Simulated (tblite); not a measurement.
**CH7GaSi (SMILES [SiH3][CH2][GaH2]): a chain of runs**

Wanted: a geometry optimisation (GFN1-xTB), then the harmonic vibrations, then the response to a field, then orbital energies of CH7GaSi. 

The calculation is run with tblite 0.8.0.

6 further runs of the same task are left out: 1 for a known fault of the program, 5 set aside as unsound or not needed.

### Step 1. Starting point

CH7GaSi: 10 atoms, total charge 0, spin state singlet. SMILES: `[SiH3][CH2][GaH2]`. The shape comes from GFN2-xTB, which is rough for such elements, and wasn't checked as a minimum. The run starts from this shape.

Bond lengths: Si1–C2 1.906 Å, C2–Ga3 2.016 Å, Si1–H4 1.468 Å, Si1–H5 1.473 Å, Si1–H6 1.471 Å, C2–H7 1.095 Å, C2–H8 1.095 Å, Ga3–H9 1.583 Å, Ga3–H10 1.586 Å. Some angles: Si1–C2–Ga3 109.9°, Si1–C2–H7 109.6°, Si1–C2–H8 109.2°, Ga3–C2–H7 110.2°, Ga3–C2–H8 110.4°, C2–Si1–H4 109.9°, C2–Si1–H5 109.2°, C2–Si1–H6 109.4°, C2–Ga3–H9 123.9°, C2–Ga3–H10 124.2°.

### Step 2. A structure relaxation at GFN1-xTB (run 1)

run.py reads:

```python
# GFN1-xTB geometry optimisation with ASE
import json
import numpy as np
from ase import Atoms
from ase.units import Bohr
from tblite.ase import TBLite
from ase.units import Debye
from ase.optimize import LBFGS

atoms = Atoms(["Si", "C", "Ga", "H", "H", "H", "H", "H", "H", "H"], positions=Bohr * np.array([
    [-2.299532, 0.631830, -1.446415],
    [0.273746, -1.569210, -0.217696],
    [2.698340, 0.371993, 1.989239],
    [-4.073021, -0.785030, -3.040097],
    [-1.125521, 2.663682, -2.942965],
    [-3.670321, 1.742781, 0.701712],
    [1.283729, -2.417583, -1.813022],
    [-0.602482, -3.109677, 0.851870],
    [2.144159, 1.095550, 4.838738],
    [5.370904, 1.375664, 1.078656],
]))
start = atoms.get_positions()

atoms.calc = TBLite(method="GFN1-xTB", charge=0, accuracy=0.1, verbosity=0)
opt = LBFGS(atoms, trajectory="opt.traj", logfile="-")
done = opt.run(fmax=0.005, steps=500)
print("converged:", done, "after", opt.nsteps, "steps")
print(f"Potential energy: {atoms.get_potential_energy():.6f} eV")
print(f"Dipole: {np.linalg.norm(atoms.get_dipole_moment()) / Debye:.4f} D")
for a, q in zip(atoms, atoms.get_charges()):
    print(f"{a.symbol}{a.index + 1} {q:+.4f}")
print("Final positions (angstrom):")
for a in atoms:
    print(f"{a.symbol:<2} {a.x:12.6f} {a.y:12.6f} {a.z:12.6f}")
print(f"largest displacement {np.linalg.norm(atoms.positions - start, axis=1).max():.4f} angstrom")
json.dump(dict(energy=atoms.get_potential_energy(), forces=atoms.get_forces().tolist(), dipole=atoms.get_dipole_moment().tolist(), charges=atoms.get_charges().tolist(),
               symbols=atoms.get_chemical_symbols(), start=start.tolist(), final=atoms.positions.tolist(), success=bool(done)), open("results.json", "w"))
```

Started as:

```sh
$ python run.py
```

Output:

```text
Step     Time          Energy          fmax
LBFGS:    0 hh:mm:ss     -246.163117        0.781252
LBFGS:    1 hh:mm:ss     -246.182179        0.460413
LBFGS:    2 hh:mm:ss     -246.194564        0.190092
LBFGS:    3 hh:mm:ss     -246.197334        0.203895
LBFGS:    4 hh:mm:ss     -246.202391        0.174289
LBFGS:    5 hh:mm:ss     -246.205245        0.127612
LBFGS:    6 hh:mm:ss     -246.208553        0.121420
LBFGS:    7 hh:mm:ss     -246.209995        0.093074
LBFGS:    8 hh:mm:ss     -246.211010        0.090945
LBFGS:    9 hh:mm:ss     -246.211707        0.099136
LBFGS:   10 hh:mm:ss     -246.212173        0.076144
LBFGS:   11 hh:mm:ss     -246.212442        0.045848
LBFGS:   12 hh:mm:ss     -246.212656        0.053937
LBFGS:   13 hh:mm:ss     -246.212888        0.050861
LBFGS:   14 hh:mm:ss     -246.213127        0.058711
LBFGS:   15 hh:mm:ss     -246.213309        0.036396
LBFGS:   16 hh:mm:ss     -246.213430        0.040291
LBFGS:   17 hh:mm:ss     -246.213536        0.040324
LBFGS:   18 hh:mm:ss     -246.213658        0.043400
LBFGS:   19 hh:mm:ss     -246.213799        0.039785
LBFGS:   20 hh:mm:ss     -246.213966        0.045233
LBFGS:   21 hh:mm:ss     -246.214188        0.050575
LBFGS:   22 hh:mm:ss     -246.214501        0.059694
LBFGS:   23 hh:mm:ss     -246.214882        0.060055
LBFGS:   24 hh:mm:ss     -246.215243        0.052222
LBFGS:   25 hh:mm:ss     -246.215545        0.050145
LBFGS:   26 hh:mm:ss     -246.215858        0.059956
LBFGS:   27 hh:mm:ss     -246.216312        0.086452
LBFGS:   28 hh:mm:ss     -246.216868        0.086483
LBFGS:   29 hh:mm:ss     -246.217276        0.041950
LBFGS:   30 hh:mm:ss     -246.217465        0.032457
LBFGS:   31 hh:mm:ss     -246.217575        0.039544
LBFGS:   32 hh:mm:ss     -246.217723        0.057345
LBFGS:   33 hh:mm:ss     -246.217914        0.054346
LBFGS:   34 hh:mm:ss     -246.218065        0.025947
LBFGS:   35 hh:mm:ss     -246.218139        0.019962
LBFGS:   36 hh:mm:ss     -246.218187        0.026225
LBFGS:   37 hh:mm:ss     -246.218252        0.038021
LBFGS:   38 hh:mm:ss     -246.218328        0.034966
LBFGS:   39 hh:mm:ss     -246.218381        0.015933
LBFGS:   40 hh:mm:ss     -246.218403        0.012140
LBFGS:   41 hh:mm:ss     -246.218414        0.011219
LBFGS:   42 hh:mm:ss     -246.218430        0.016449
LBFGS:   43 hh:mm:ss     -246.218455        0.018406
LBFGS:   44 hh:mm:ss     -246.218477        0.011747
LBFGS:   45 hh:mm:ss     -246.218489        0.006835
LBFGS:   46 hh:mm:ss     -246.218494        0.007169
LBFGS:   47 hh:mm:ss     -246.218501        0.008600
LBFGS:   48 hh:mm:ss     -246.218515        0.012334
LBFGS:   49 hh:mm:ss     -246.218534        0.013186
LBFGS:   50 hh:mm:ss     -246.218553        0.011026
LBFGS:   51 hh:mm:ss     -246.218562        0.006776
LBFGS:   52 hh:mm:ss     -246.218566        0.005977
LBFGS:   53 hh:mm:ss     -246.218571        0.006496
LBFGS:   54 hh:mm:ss     -246.218580        0.011798
LBFGS:   55 hh:mm:ss     -246.218593        0.015088
LBFGS:   56 hh:mm:ss     -246.218606        0.011912
LBFGS:   57 hh:mm:ss     -246.218613        0.005279
LBFGS:   58 hh:mm:ss     -246.218616        0.004480
converged: True after 58 steps
Potential energy: -246.218616 eV
Dipole: 1.4988 D
Si1 +0.2287
C2 -0.2606
Ga3 +0.3680
H4 -0.0750
H5 -0.0736
H6 -0.0732
H7 +0.0637
H8 +0.0645
H9 -0.1213
H10 -0.1213
Final positions (angstrom):
Si    -1.241416     0.329211    -0.800526
C      0.135803    -0.730938    -0.084482
Ga     1.501742     0.194251     1.112609
H     -2.149535    -0.453969    -1.627409
H     -0.703930     1.399509    -1.634927
H     -2.035422     0.949778     0.255721
H      0.701872    -1.222017    -0.896454
H     -0.292761    -1.557411     0.511224
H      1.221504     0.405808     2.630316
H      2.862144     0.685779     0.533939
largest displacement 0.2066 angstrom
```

Run time: 0.62 s. Hardware: 1 thread of Intel Xeon 6975P-C (Granite Rapids), shared host.

Step by step:

```
step  energy from the first frame kept (eV)  largest force (eV/Å)
   0                                 0.0000                0.7813
   3                                -0.0342                0.2039
   6                                -0.0454                0.1214
   9                                -0.0486                0.0991
  12                                -0.0495                0.0539
  15                                -0.0502                0.0364
  18                                -0.0505                0.0434
  21                                -0.0511                0.0506
  24                                -0.0521                0.0522
  27                                -0.0532                0.0865
  30                                -0.0543                0.0325
  33                                -0.0548                0.0543
  36                                -0.0551                0.0262
  39                                -0.0553                0.0159
  42                                -0.0553                0.0164
  45                                -0.0554                0.0068
  48                                -0.0554                0.0123
  51                                -0.0554                0.0068
  54                                -0.0555                0.0118
  57                                -0.0555                0.0053
  58                                -0.0555                0.0045
```

After the run. Bond lengths: Si1–C2 1.880 Å, C2–Ga3 2.038 Å, Si1–H4 1.457 Å, Si1–H5 1.460 Å, Si1–H6 1.460 Å, C2–H7 1.105 Å, C2–H8 1.105 Å, Ga3–H9 1.558 Å, Ga3–H10 1.558 Å. Some angles: Si1–C2–Ga3 117.3°, Si1–C2–H7 110.2°, Si1–C2–H8 110.1°, Ga3–C2–H7 106.9°, Ga3–C2–H8 106.4°, C2–Si1–H4 111.7°, C2–Si1–H5 111.2°, C2–Si1–H6 111.3°, C2–Ga3–H9 120.9°, C2–Ga3–H10 120.7°.

### Step 3. Vibrational wavenumbers at GFN1-xTB (run 2)

input.xyz reads:

```xyz
10

Si    -1.241416     0.329211    -0.800526
C      0.135803    -0.730938    -0.084482
Ga     1.501742     0.194251     1.112609
H     -2.149535    -0.453969    -1.627409
H     -0.703930     1.399509    -1.634927
H     -2.035422     0.949778     0.255721
H      0.701872    -1.222017    -0.896454
H     -0.292761    -1.557411     0.511224
H      1.221504     0.405808     2.630316
H      2.862144     0.685779     0.533939
```

job.py reads:

```python
# GFN1-xTB harmonic vibrations with ASE
import json
import numpy as np
from ase.io import read
from tblite.ase import TBLite
from ase.units import kJ, mol as mol_
from ase.units import Debye
from ase.vibrations import Vibrations
from ase.thermochemistry import IdealGasThermo

system = read("input.xyz")
start = system.get_positions()

system.calc = TBLite(method="GFN1-xTB", charge=0, accuracy=0.01, verbosity=0)
print(f"E: {system.get_potential_energy() / (kJ / mol_):.6f} kJ/mol")
print(f"Dipole: {np.linalg.norm(system.get_dipole_moment()) / Debye:.4f} D")
for a, q in zip(system, system.get_charges()):
    print(f"{a.symbol}{a.index + 1} {q:+.4f}")
vib = Vibrations(system, delta=0.01, nfree=2)
vib.run()
vib.summary()
nvib = 3 * len(system) - 6
keep = np.sort(np.argsort(np.abs(vib.get_energies()))[-nvib:])  # drop translations and rotations, keep imaginary modes
hnu = vib.get_energies()[keep]
thermo = IdealGasThermo(vib_energies=hnu, potentialenergy=system.get_potential_energy(), atoms=system, geometry="nonlinear",
                        symmetrynumber=1, spin=0.0, ignore_imag_modes=True)
G = thermo.get_gibbs_energy(temperature=373.15, pressure=100000.0)
H, S = thermo.get_enthalpy(373.15, verbose=False), thermo.get_entropy(373.15, 100000.0, verbose=False)
json.dump(dict(energy=system.get_potential_energy(), forces=system.get_forces().tolist(), dipole=system.get_dipole_moment().tolist(), charges=system.get_charges().tolist(),
               symbols=system.get_chemical_symbols(), start=start.tolist(), final=system.positions.tolist(), hnu=[[e.real, e.imag] for e in hnu], G=G, H=H, S=S, zpe=thermo.get_ZPE_correction()), open("results.json", "w"))
```

Started as:

```sh
$ python job.py
```

Output:

```text
E: -23756.485127 kJ/mol
Dipole: 1.4988 D
Si1 +0.2287
C2 -0.2606
Ga3 +0.3680
H4 -0.0750
H5 -0.0736
H6 -0.0732
H7 +0.0637
H8 +0.0645
H9 -0.1213
H10 -0.1213
---------------------
  #    meV     cm^-1
---------------------
  0    1.7i     14.0i
  1    0.0i      0.0i
  2    0.0i      0.0i
  3    0.0       0.0
  4    0.2       1.5
  5    0.5       4.3
  6    9.7      78.0
  7   11.0      88.9
  8   14.6     118.2
  9   46.8     377.1
 10   53.6     431.9
 11   55.4     446.9
 12   57.8     466.3
 13   73.5     592.4
 14   81.1     654.2
 15   89.0     718.1
 16   96.0     774.4
 17  103.2     832.2
 18  104.1     839.3
 19  106.5     858.9
 20  108.8     877.9
 21  112.5     907.3
 22  168.8    1361.1
 23  234.2    1889.2
 24  235.1    1895.9
 25  266.5    2149.1
 26  266.7    2151.4
 27  270.0    2177.8
 28  352.9    2846.1
 29  354.8    2861.8
---------------------
Zero-point energy: 1.637 eV
Enthalpy components at T = 373.15 K:
===============================
Enthalpy components at T = 373.15 K:
===============================
E_pot               -246.219 eV
E_ZPE                  1.636 eV
Cv_trans (0->T)        0.048 eV
Cv_rot (0->T)          0.048 eV
Cv_vib (0->T)          0.178 eV
-------------------------------
U                   -244.308 eV
===============================
(C_v -> C_p)           0.032 eV
-------------------------------
H                   -244.276 eV
===============================

Entropy components at T = 373.15 K and P = 100000.0 Pa:
=================================================
{"":15s}{"S":13s}     {"T*S:13s}
S_trans (1 bar)    0.0017920 eV/K        0.669 eV
S_rot              0.0011572 eV/K        0.432 eV
S_elec             0.0000000 eV/K        0.000 eV
S_vib              0.0009029 eV/K        0.337 eV
S (1 bar -> P)    -0.0000000 eV/K       -0.000 eV
-------------------------------------------------
S                  0.0038521 eV/K        1.437 eV
=================================================

Free energy components at T = 373.15 K and P = 100000.0 Pa:
=======================
    H       -244.276 eV
 -T*S         -1.437 eV
-----------------------
    G       -245.713 eV
=======================
```

Wall time 0.86 s (1 thread of Intel Xeon 6975P-C (Granite Rapids), shared host).

### Step 4. The response to a field at GFN1-xTB (run 3)

start.xyz reads:

```xyz
10

Si    -1.241416     0.329211    -0.800526
C      0.135803    -0.730938    -0.084482
Ga     1.501742     0.194251     1.112609
H     -2.149535    -0.453969    -1.627409
H     -0.703930     1.399509    -1.634927
H     -2.035422     0.949778     0.255721
H      0.701872    -1.222017    -0.896454
H     -0.292761    -1.557411     0.511224
H      1.221504     0.405808     2.630316
H      2.862144     0.685779     0.533939
```

job.py reads:

```python
"""GFN1-xTB finite-field polarizability"""
import json
import numpy as np
from tblite.interface import Calculator
from tblite.library import ffi
from tblite.interface import symbols_to_numbers

symbols = list(map(str, np.loadtxt("start.xyz", skiprows=2, usecols=0, dtype=str, ndmin=1)))
numbers = np.array(symbols_to_numbers(symbols))
positions = np.loadtxt("start.xyz", skiprows=2, usecols=(1, 2, 3), ndmin=2) / 0.52917721

def dipole(field):
    calc = Calculator("GFN1-xTB", numbers, positions, charge=0, uhf=0)
    calc.set("verbosity", 0)
    calc.set("accuracy", 0.01)
    calc.add("electric-field", ffi.new("double[3]", list(field)))
    return calc.singlepoint()

F = 0.001  # field step, atomic units
res = dipole([0.0, 0.0, 0.0])
alpha = np.array([(dipole(F * v).get('dipole') - dipole(-F * v).get('dipole')) / (2 * F) for v in np.eye(3)])
print(f"E = {res.get('energy'):.8f} Eh")
print("polarizability tensor (bohr^3)")
for row in alpha:
    print("".join(f"{v:12.4f}" for v in row))
w = np.linalg.eigvalsh((alpha + alpha.T) / 2)
print("principal values", np.round(w, 3), " isotropic %.3f" % w.mean())
out = {k: np.asarray(res.get(k)).tolist() for k in ("energy", "gradient", "charges", "dipole", "orbital-energies", "orbital-occupations")}
out.update(symbols=symbols, positions=(positions * 0.529177210903).tolist(), alpha=alpha.tolist())
json.dump(out, open("results.json", "w"))
```

Started as:

```sh
$ python job.py
```

Output:

```text
E = -9.04836732 Eh
polarizability tensor (bohr^3)
     68.2822      0.4345      9.0617
      0.4348     55.0395      0.4422
      9.0614      0.4419     61.8052
principal values [54.992 55.45  74.685]  isotropic 61.709
```

It took 0.12 s on 1 thread of Intel Xeon 6975P-C (Granite Rapids), shared host.

(Continued in part 2 of 2.)
